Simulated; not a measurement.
# C₂H₃F₂NOSi: reading failed and doubtful runs

3 inputs were typed for C₂H₃F₂NOSi. Each is run as it stands; the log then has to tell whether the result can be used.

Method: the settings change from run to run; program: unnamed code, Gaussian basis.

### 1 The geometry

The geometry comes from an earlier relaxation with PBE0-D4 in a triple-zeta def2 set; it is a stationary point, not always the lowest conformer.

SMILES `CO[Si](F)(F)C#N`, 10 atoms, charge 0, spin multiplicity 1.

Atoms are counted from 1 here; the program's logs count them from 0.

Bond lengths: C1–O2 1.419 Å, C1–H8 1.092 Å, C1–H9 1.093 Å, C1–H10 1.089 Å, O2–Si3 1.593 Å, Si3–F4 1.573 Å, Si3–F5 1.566 Å, Si3–C6 1.835 Å, C6–N7 1.151 Å. Angles: O2–C1–H8 110.5°, O2–C1–H9 111.0°, O2–C1–H10 107.5°, H8–C1–H9 109.5°, H8–C1–H10 109.2°, H9–C1–H10 109.0°, C1–O2–Si3 128.5°, O2–Si3–F4 113.1°, O2–Si3–F5 108.8°, O2–Si3–C6 110.8°, F4–Si3–F5 108.7°, F4–Si3–C6 106.4°, F5–Si3–C6 108.9°, Si3–C6–N7 176.6°.

### 2 Try 1

Input file in.yaml:

```yaml
crystal:
  periodic: [false, false, false]
  atoms:
    - {symbol: C, position_ang: [0.541032, -1.196838, 1.067796]}
    - {symbol: O, position_ang: [0.736685, -0.676865, -0.315024]}
    - {symbol: Si, position_ang: [-0.239300, 0.369018, -1.182452]}
    - {symbol: F, position_ang: [-1.732058, -0.257033, -1.509281]}
    - {symbol: F, position_ang: [0.503914, 0.729196, -2.603934]}
    - {symbol: C, position_ang: [-0.535034, 2.001660, -0.202047]}
    - {symbol: N, position_ang: [-0.699823, 2.990874, 0.471555]}
    - {symbol: D, position_ang: [-0.329470, -1.942463, 1.097032]}
    - {symbol: H, position_ang: [0.337005, -0.340671, 1.804535]}
    - {symbol: H, position_ang: [1.504304, -1.730743, 1.374759]}
basis:
  gaussian: {orbitals: pcseg-2}
hamiltonian: {xc: {name: BLYP}, pseudopotentials: {relativity: none}}
output: {forces: true}
```

Command:

```console
dft run in.yaml --threads 4 --pin off --events-out ev --progress --plain --max-ram 10444MiB
```

Log:

```text
Error: YAML parse error: error: line 11 column 16: `D` is not an element symbol (H … Og, case-exact)
  --> <input>:11:16
   |
 9 |     - {symbol: C, position_ang: [-0.535034, 2.001660, -0.202047]}
10 |     - {symbol: N, position_ang: [-0.699823, 2.990874, 0.471555]}
11 |     - {symbol: D, position_ang: [-0.329470, -1.942463, 1.097032]}
   |                ^ `D` is not an element symbol (H … Og, case-exact)
12 |     - {symbol: H, position_ang: [0.337005, -0.340671, 1.804535]}
13 |     - {symbol: H, position_ang: [1.504304, -1.730743, 1.374759]}
   |
```

Run time: 0.05 s. Hardware: 4 threads of Intel Xeon at 2.60GHz, shared host.

**Diagnosis.** Refused before any calculation. An element symbol is wrong. Its coordinates are also moved off the relaxed structure (shortest distance 1.14 Å, against 1.09 Å), and have to be restored too. Cure: correct the symbol.

### 3 Try 2

Input file in.yaml:

```yaml
crystal:
  periodic: [false, false, false]
  atoms:
    - {symbol: C, position_ang: [0.515269, -1.139846, 1.016949]}
    - {symbol: O, position_ang: [0.701604, -0.644633, -0.300023]}
    - {symbol: Si, position_ang: [-0.227905, 0.351446, -1.126145]}
    - {symbol: F, position_ang: [-1.649579, -0.244793, -1.437411]}
    - {symbol: F, position_ang: [0.479918, 0.694472, -2.479937]}
    - {symbol: C, position_ang: [-0.509556, 1.906343, -0.192425]}
    - {symbol: N, position_ang: [-0.666498, 2.848451, 0.449100]}
    - {symbol: H, position_ang: [-0.313781, -1.849965, 1.044792]}
    - {symbol: H, position_ang: [0.320957, -0.324448, 1.718605]}
    - {symbol: H, position_ang: [1.432671, -1.648327, 1.309294]}
basis:
  gaussian: {orbitals: def2-SVP}
magnetization: {spin_polarized: true, initial_magnetization: 2}
hamiltonian: {xc: {name: wB97X-D}}
output: {forces: true}
```

Launched as before.

Log:

```text
Error: YAML parse error: error: line 17 column 19: hamiltonian.xc: no functional is named "wB97X-D"; the names, which are not case-sensitive, are SVWN5, SPW92, PBE, PBE0, PBEsol, revPBE, revPBE0, RPBE, rPW86-PBE, HSE06, wPBEh, LC-wPBE, HISS, HF, BLYP, B3LYP, B3LYP5, BHLYP, CAM-B3LYP, r2SCAN, r2SCANh, r2SCAN0, r2SCAN50, B97, wB97, wB97X, wB97X-V, B97M-V, wB97M-V, B2PLYP, B2GP-PLYP, PBE0-DH, PBE-QIDH
  --> <input>:17:19
   |
15 |   gaussian: {orbitals: def2-SVP}
16 | magnetization: {spin_polarized: true, initial_magnetization: 2}
17 | hamiltonian: {xc: {name: wB97X-D}}
   |                   ^ hamiltonian.xc: no functional is named "wB97X-D"; the names, which are not case-sensitive, are SVWN5, SPW92, PBE, PBE0, PBEsol, revPBE, revPBE0, RPBE, rPW86-PBE, HSE06, wPBEh, LC-wPBE, HISS, HF, BLYP, B3LYP, B3LYP5, BHLYP, CAM-B3LYP, r2SCAN, r2SCANh, r2SCAN0, r2SCAN50, B97, wB97, wB97X, wB97X-V, B97M-V, wB97M-V, B2PLYP, B2GP-PLYP, PBE0-DH, PBE-QIDH
18 | output: {forces: true}
   |
```

It took 0.05 s on 4 threads of Intel Xeon at 2.60GHz, shared host.

**Diagnosis.** The program refused the input. The method's name isn't one that the program takes here. It also asks for charge 0 and multiplicity 3, another species or state than the molecule above. Cure: name a functional that the program knows, and set charge and spin to those of the species named.

### 4 Try 3

Input file in.yaml:

```yaml
crystal:
  periodic: [false, false, false]
  atoms:
    - {symbol: C, position_ang: [0.515269, -1.139846, 1.016949]}
    - {symbol: O, position_ang: [0.701604, -0.644633, -0.300023]}
    - {symbol: Si, position_ang: [-0.227905, 0.351446, -1.126145]}
    - {symbol: F, position_ang: [-1.649579, -0.244793, -1.437411]}
    - {symbol: F, position_ang: [0.479918, 0.694472, -2.479937]}
    - {symbol: C, position_ang: [-0.509556, 1.906343, -0.192425]}
    - {symbol: N, position_ang: [-0.666498, 2.848451, 0.449100]}
    - {symbol: H, position_ang: [-0.313781, -1.849965, 1.044792]}
    - {symbol: H, position_ang: [0.320957, -0.324448, 1.718605]}
    - {symbol: H, position_ang: [1.432671, -1.648327, 1.309294]}
basis:
  gaussian: {orbitals: cc-pVDZ}
total_charge: 1
magnetization: {spin_polarized: true, initial_magnetization: 1}
hamiltonian: {xc: {name: SVWN5}}
accuracy: high
kpoints: {mp_grid: {grid: [2, 2, 2]}}
output: {forces: true}
```

The command is unchanged.

Log:

```text
Error: invalid value for `basis.gaussian`: such a run doesn't read kpoints; remove what it names
```

Run time: 0.05 s. Hardware: 4 threads of Intel Xeon at 2.60GHz, shared host.

Diagnosis: The program refused the input. The input holds a key that doesn't belong there. It also asks for charge 1 and multiplicity 2, another species or state than the molecule above. 

### 5 Summary

| try | level | ended | cause | time |
| --- | --- | --- | --- | --- |
| 1 | BLYP/pcseg-2 | refused | an element symbol is wrong | 0.05 s |
| 2 | wB97X-D/def2-SVP | refused | the method's name isn't one that the program takes here | 0.05 s |
| 3 | SVWN5/cc-pVDZ | refused | the input holds a key that doesn't belong there | 0.05 s |

**Reading.** 3 refused. A refusal costs next to no computing time.
